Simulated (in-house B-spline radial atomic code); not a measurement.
# Excitations of Db⁴⁵⁺ as exact exchange is dialled in, part 2 of 2

Aim: follow the lowest excitations, the threshold and the polarisability of Db⁴⁵⁺ as the share of exact exchange in a PBE hybrid goes from none to all.

Computed with the in-house B-spline radial atomic code; linear response of a closed shell, each method with its own adiabatic kernel; spin-free one-electron X2C, finite nucleus; B-spline basis; no spin-orbit coupling, no double excitations; only terms of natural parity, (−1)^L, with L up to 3 are computed. Rows of excitations, here in order of energy, give L, multiplicity, 0 for full response or 1 for Tamm-Dancoff, hole, particle, weight of that channel, energy (hartree) and multipole strength; threshold is minus the highest occupied level of the method. polarisability lists the dipole (1), quadrupole (2) and octupole (3) values; f_sum adds the dipole strengths of the shells that respond, at most the outer three principal shells; real and imaginary give α at real and imaginary frequencies. Earlier steps stand in the parts before.

### Step 7. 50 % exact exchange

The run's settings:

```ini
Z = 105
electrons = 60.0
configuration = [Kr] 4d10 4f14
hamiltonian = x2c
method = pbeh
box_radius = 2.9
exact_exchange_fraction = 0.5
rms_radius = 5.959947587995139
intervals = 63
```

Result record:

```text
{
  "status": "converged",
  "c6 [hartree bohr^6]": 0.005201196,
  "f_sum": 56.6027,
  "excitations": [
    [3, 3, 0, "4f", "5s", 1.0, 11.9555, 0.0],
    [3, 3, 1, "4f", "5s", 1.0, 11.9564, 0.0],
    [3, 1, 0, "4f", "5s", 1.0, 12.0321, 0.010475],
    [3, 1, 1, "4f", "5s", 1.0, 12.0324, 0.010549],
    [2, 3, 0, "4f", "5p", 0.999, 20.4295, 0.0],
    [2, 3, 1, "4f", "5p", 0.999, 20.4306, 0.0],
    [2, 1, 0, "4f", "5p", 1.0, 20.584, 0.1188],
    [2, 1, 1, "4f", "5p", 1.0, 20.5856, 0.12024],
    "... 88 more rows left out ..."
  ],
  "polarisability [au]": {"1": 0.01167916, "2": 0.001601541, "3": 0.0003085766},
  "threshold [hartree]": 86.17418,
  "highest [hartree]": ["4f", -86.17418],
  "lowest_empty [hartree]": -73.05632,
  "orbital_gaps [hartree]": {"4f-5s": 13.11786, "4f-5p": 21.59295, "4f-5d": 29.62785, "4f-5f": 36.94231}
}
```

Run time: 6.6 s. Hardware: 1 thread of Arm Neoverse N1, shared host; peak memory 0.19 GiB.

The first dipole-allowed state is 4f→5d ¹P, 784.00 eV (f = 0.773). Without spin-orbit coupling the levels of so heavy an atom are a model. α = 0.01168 bohr³.

### Step 8. 60 % exact exchange

The settings differ from step 7 so:

```diff
@@ -6,3 +6,3 @@
 box_radius = 2.9
-exact_exchange_fraction = 0.5
+exact_exchange_fraction = 0.6
 rms_radius = 5.959947587995139
```

Result record:

```text
{
  "status": "converged",
  "c6 [hartree bohr^6]": 0.00519273,
  "f_sum": 56.6028,
  "excitations": [
    [3, 3, 0, "4f", "5s", 1.0, 12.0384, 0.0],
    [3, 3, 1, "4f", "5s", 1.0, 12.0393, 0.0],
    [3, 1, 0, "4f", "5s", 1.0, 12.1155, 0.010582],
    [3, 1, 1, "4f", "5s", 1.0, 12.1158, 0.010654],
    [2, 3, 0, "4f", "5p", 0.999, 20.5068, 0.0],
    [2, 3, 1, "4f", "5p", 0.999, 20.5081, 0.0],
    [2, 1, 0, "4f", "5p", 1.0, 20.6629, 0.12031],
    [2, 1, 1, "4f", "5p", 1.0, 20.6645, 0.12177],
    [1, 3, 0, "4f", "5d", 0.998, 28.5341, 0.0],
    [1, 3, 1, "4f", "5d", 0.999, 28.5358, 0.0],
    [3, 3, 0, "4f", "5d", 0.999, 28.6967, 0.0],
    [3, 3, 1, "4f", "5d", 1.0, 28.6975, 0.0],
    [3, 1, 0, "4f", "5d", 1.0, 28.7766, 0.028104],
    [3, 1, 1, "4f", "5d", 1.0, 28.777, 0.028134],
    [1, 1, 0, "4f", "5d", 0.999, 28.891, 0.78351],
    [1, 1, 1, "4f", "5d", 1.0, 28.9005, 0.7861],
    "... 80 more rows left out ..."
  ],
  "polarisability [au]": {"1": 0.01166413, "2": 0.001597929, "3": 0.0003074299},
  "threshold [hartree]": 86.3559,
  "highest [hartree]": ["4f", -86.3559],
  "lowest_empty [hartree]": -72.93219,
  "orbital_gaps [hartree]": {"4f-5s": 13.42372, "4f-5p": 21.8904, "4f-5d": 29.92003, "4f-5f": 37.23072}
}
```

Run time: 6.5 s. Hardware: 1 thread of Arm Neoverse N1, shared host; peak memory 0.19 GiB.

The first dipole-allowed state is 4f→5d ¹P, 786.16 eV (f = 0.784). Without spin-orbit coupling the levels of so heavy an atom are a model. α = 0.01166 bohr³.

### Step 9. 70 % exact exchange

The settings differ from step 8 so:

```diff
@@ -6,3 +6,3 @@
 box_radius = 2.9
-exact_exchange_fraction = 0.6
+exact_exchange_fraction = 0.7
 rms_radius = 5.959947587995139
```

Result record:

```text
{
  "status": "converged",
  "c6 [hartree bohr^6]": 0.005184305,
  "f_sum": 56.6028,
  "excitations": [
    [3, 3, 0, "4f", "5s", 1.0, 12.1211, 0.0],
    [3, 3, 1, "4f", "5s", 1.0, 12.1222, 0.0],
    [3, 1, 0, "4f", "5s", 1.0, 12.1987, 0.010689],
    [3, 1, 1, "4f", "5s", 1.0, 12.1992, 0.01076],
    [2, 3, 0, "4f", "5p", 0.998, 20.5839, 0.0],
    [2, 3, 1, "4f", "5p", 0.999, 20.5853, 0.0],
    [2, 1, 0, "4f", "5p", 0.999, 20.7414, 0.12181],
    [2, 1, 1, "4f", "5p", 0.999, 20.7431, 0.12328],
    "... 88 more rows left out ..."
  ],
  "polarisability [au]": {"1": 0.01164916, "2": 0.001594338, "3": 0.0003062928},
  "threshold [hartree]": 86.53766,
  "highest [hartree]": ["4f", -86.53766],
  "lowest_empty [hartree]": -72.80812,
  "orbital_gaps [hartree]": {"4f-5s": 13.72954, "4f-5p": 22.18769, "4f-5d": 30.21196, "4f-5f": 37.51884}
}
```

Wall time 6.6 s (1 thread of Arm Neoverse N1, shared host); peak memory 0.19 GiB.

Lowest ¹P state: 4f→5d ¹P at 788.32 eV, oscillator strength 0.794. Without spin-orbit coupling the levels of so heavy an atom are a model. α = 0.01165 bohr³.

### Step 10. 80 % exact exchange

The settings differ from step 9 so:

```diff
@@ -6,3 +6,3 @@
 box_radius = 2.9
-exact_exchange_fraction = 0.7
+exact_exchange_fraction = 0.8
 rms_radius = 5.959947587995139
```

Result record:

```text
{
  "status": "converged",
  "c6 [hartree bohr^6]": 0.005175921,
  "f_sum": 56.6028,
  "excitations": [
    [3, 3, 0, "4f", "5s", 1.0, 12.2038, 0.0],
    [3, 3, 1, "4f", "5s", 1.0, 12.205, 0.0],
    [3, 1, 0, "4f", "5s", 1.0, 12.2819, 0.010798],
    [3, 1, 1, "4f", "5s", 1.0, 12.2824, 0.010866],
    [2, 3, 0, "4f", "5p", 0.998, 20.6606, 0.0],
    [2, 3, 1, "4f", "5p", 0.998, 20.6621, 0.0],
    [2, 1, 0, "4f", "5p", 0.999, 20.8196, 0.1233],
    [2, 1, 1, "4f", "5p", 0.999, 20.8213, 0.12479],
    "... 88 more rows left out ..."
  ],
  "polarisability [au]": {"1": 0.01163426, "2": 0.001590766, "3": 0.0003051653},
  "threshold [hartree]": 86.71946,
  "highest [hartree]": ["4f", -86.71946],
  "lowest_empty [hartree]": -72.68414,
  "orbital_gaps [hartree]": {"4f-5s": 14.03533, "4f-5p": 22.48483, "4f-5d": 30.50362, "4f-5f": 37.80666}
}
```

It took 6.6 s on 1 thread of Arm Neoverse N1, shared host; peak memory 0.19 GiB.

The first dipole-allowed state is 4f→5d ¹P, 790.46 eV (f = 0.805). Without spin-orbit coupling the levels of so heavy an atom are a model. α = 0.01163 bohr³.

### Step 11. 90 % exact exchange

The settings differ from step 10 so:

```diff
@@ -6,3 +6,3 @@
 box_radius = 2.9
-exact_exchange_fraction = 0.8
+exact_exchange_fraction = 0.9
 rms_radius = 5.959947587995139
```

Result record:

```text
{
  "status": "converged",
  "c6 [hartree bohr^6]": 0.005167577,
  "f_sum": 56.6028,
  "excitations": [
    [3, 3, 0, "4f", "5s", 1.0, 12.2864, 0.0],
    [3, 3, 1, "4f", "5s", 1.0, 12.2877, 0.0],
    [3, 1, 0, "4f", "5s", 1.0, 12.365, 0.010906],
    [3, 1, 1, "4f", "5s", 1.0, 12.3656, 0.010973],
    [2, 3, 0, "4f", "5p", 0.998, 20.7369, 0.0],
    [2, 3, 1, "4f", "5p", 0.998, 20.7386, 0.0],
    [2, 1, 0, "4f", "5p", 0.999, 20.8974, 0.12479],
    [2, 1, 1, "4f", "5p", 0.999, 20.8993, 0.1263],
    "... 88 more rows left out ..."
  ],
  "polarisability [au]": {"1": 0.01161943, "2": 0.001587215, "3": 0.0003040471},
  "threshold [hartree]": 86.9013,
  "highest [hartree]": ["4f", -86.9013],
  "lowest_empty [hartree]": -72.56022,
  "orbital_gaps [hartree]": {"4f-5s": 14.34108, "4f-5p": 22.78181, "4f-5d": 30.79504, "4f-5f": 38.09419}
}
```

Wall time 6.7 s (1 thread of Arm Neoverse N1, shared host); peak memory 0.19 GiB.

The first dipole-allowed state is 4f→5d ¹P, 792.59 eV (f = 0.815). Without spin-orbit coupling the levels of so heavy an atom are a model. α = 0.01162 bohr³.

### Step 12. 100 % exact exchange

The settings differ from step 11 so:

```diff
@@ -6,3 +6,3 @@
 box_radius = 2.9
-exact_exchange_fraction = 0.9
+exact_exchange_fraction = 1.0
 rms_radius = 5.959947587995139
```

Result record:

```text
{
  "status": "converged",
  "c6 [hartree bohr^6]": 0.005159275,
  "f_sum": 56.6028,
  "excitations": [
    [3, 3, 0, "4f", "5s", 1.0, 12.3689, 0.0],
    [3, 3, 1, "4f", "5s", 1.0, 12.3703, 0.0],
    [3, 1, 0, "4f", "5s", 1.0, 12.448, 0.011015],
    [3, 1, 1, "4f", "5s", 1.0, 12.4487, 0.01108],
    [2, 3, 0, "4f", "5p", 0.997, 20.813, 0.0],
    [2, 3, 1, "4f", "5p", 0.997, 20.8149, 0.0],
    [2, 1, 0, "4f", "5p", 0.999, 20.9749, 0.12628],
    [2, 1, 1, "4f", "5p", 0.999, 20.9769, 0.12779],
    "... 88 more rows left out ..."
  ],
  "polarisability [au]": {"1": 0.01160467, "2": 0.001583683, "3": 0.0003029381},
  "threshold [hartree]": 87.08318,
  "highest [hartree]": ["4f", -87.08318],
  "lowest_empty [hartree]": -72.43639,
  "orbital_gaps [hartree]": {"4f-5s": 14.64679, "4f-5p": 23.07864, "4f-5d": 31.08619, "4f-5f": 38.38141}
}
```

It took 6.5 s on 1 thread of Arm Neoverse N1, shared host; peak memory 0.19 GiB.

Lowest ¹P state: 4f→5d ¹P at 794.71 eV, oscillator strength 0.826. Without spin-orbit coupling the levels of so heavy an atom are a model. α = 0.01160 bohr³.

### Step 13. What came out

What follows sums up all 2 parts.

| run | threshold (eV) | 4f→5d ¹P (eV) | 4f→5d ³P, Tamm-Dancoff (eV) | α (bohr³) | C6 (hartree bohr⁶) | time |
| --- | --- | --- | --- | --- | --- | --- |
| 0 % exact exchange | 2320.2 | 772.98 | 763.86 | 0.01176 | 0.005244 | 4.9 s |
| 10 % exact exchange | 2325.1 | 775.21 | 766.00 | 0.01174 | 0.005235 | 6.6 s |
| 20 % exact exchange | 2330.1 | 777.42 | 768.12 | 0.01172 | 0.005227 | 6.6 s |
| 30 % exact exchange | 2335.0 | 779.63 | 770.23 | 0.01171 | 0.005218 | 6.6 s |
| 40 % exact exchange | 2340.0 | 781.82 | 772.33 | 0.01169 | 0.005210 | 6.5 s |
| 50 % exact exchange | 2344.9 | 784.00 | 774.42 | 0.01168 | 0.005201 | 6.6 s |
| 60 % exact exchange | 2349.9 | 786.16 | 776.50 | 0.01166 | 0.005193 | 6.5 s |
| 70 % exact exchange | 2354.8 | 788.32 | 778.56 | 0.01165 | 0.005184 | 6.6 s |
| 80 % exact exchange | 2359.8 | 790.46 | 780.62 | 0.01163 | 0.005176 | 6.6 s |
| 90 % exact exchange | 2364.7 | 792.59 | 782.66 | 0.01162 | 0.005168 | 6.7 s |
| 100 % exact exchange | 2369.7 | 794.71 | 784.70 | 0.01160 | 0.005159 | 6.5 s |

**Reading.** From 0 % exact exchange to 100 % exact exchange the threshold goes from 2320.2 to 2369.7 eV and α from 0.0118 to 0.0116 bohr³. 4f→5d ¹P moves from 772.98 eV (0 % exact exchange) to 794.71 eV (100 % exact exchange). 4f→5d ³P moves from 763.86 eV (0 % exact exchange) to 784.70 eV (100 % exact exchange). Exact exchange removes self-interaction, which deepens the highest level. Spin-orbit coupling, absent here, splits and mixes these terms strongly in an ion this highly charged, so they need not match single real levels.
